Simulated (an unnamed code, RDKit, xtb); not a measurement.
**C4H9GeNO: which of the isomers drawn lies lowest?**

A sample of isomers of C4H9GeNO is drawn. Aim: find which of them has the lowest free energy at 298.15 K, then its properties. The sample is small against all isomers, and the most stable one of this formula need not be in it.

Plan: many cheap relaxations first (GFN2-xTB), then density-functional screening, relaxation at PBE0-D3(BJ)/def2-SVP, vibrations (at GFN2-xTB) and a final energy. The numbers are computed, not measured.

1 further run of the same task is left out (set aside as unsound or not needed).

## Step 1: Drawing up candidates

Isomers were taken from a list of plausible structures; this is a sample, not all of them. That gives 14 candidates.

| label | SMILES | spin |
| --- | --- | --- |
| c008 | N=CCC(=O)[CH2][GeH3] | singlet |
| c018 | C/[C]([GeH3])=C/NC=O | singlet |
| c027 | C=[C](CC=O)[GeH2][NH2] | singlet |
| c051 | C/C=[C](/C=O)[GeH2][NH2] | singlet |
| c155 | COC1=[CH][GeH2][N]1C | singlet |
| c248 | C#[C][Ge@H]([NH2])[O]CC | singlet |
| c419 | C/N=[CH]/[GeH2][C](C)=O | singlet |
| c461 | NC(=O)C1[CH2][GeH2][CH2]1 | singlet |
| c529 | CO[C@@H]1N=C[CH2][GeH2]1 | singlet |
| c566 | [NH2][Ge@@H]1[CH2]C=CO[CH2]1 | singlet |
| c689 | O=[C]1NCC[CH2][GeH2]1 | singlet |
| c705 | C[C@@H]1CC(=O)[NH][GeH2]1 | singlet |
| c992 | C=C(C=O)C[NH][GeH3] | singlet |
| c995 | C=[CH][GeH2][NH]C(C)=O | singlet |

Candidates are built by distance geometry, with a force field where one applies, in up to four conformers (letters a to d).

Q: Predict the outcome of this search (final energies at CCSD(T)/def2-SVP + MP2/def2-TZVPP - MP2/def2-SVP).

| quantity | value |
| --- | --- |
| lowest structure found | C[C@@H]1CC(=O)[NH][GeH2]1, singlet |
| next finalist | C=[CH][GeH2][NH]C(C)=O, singlet, 11.0 kcal/mol higher in G |
| share at equilibrium, among the finalists | 100.0 % |

`C[C@@H]1CC(=O)[NH][GeH2]1` comes out lowest. The margin of 11.0 kcal/mol over the next finalist is beyond the usual error of the last level; it says nothing of structures that weren't ranked. GFN2-xTB, HF/STO-3G, r2SCAN-D4/def2-SVP, PBE0-D3(BJ)/def2-SVP, HF/def2-SVP and MP2/def2-SVP already put its bonding pattern lowest among the structures in one piece. One minimum inside the window was never screened. The search is not exhaustive (a finite list of starts, one conformer a finalist), so a lower isomer can't be ruled out. Only 14 drawn patterns were tried, so whole families of isomers are missing, and the result ranks this sample alone.
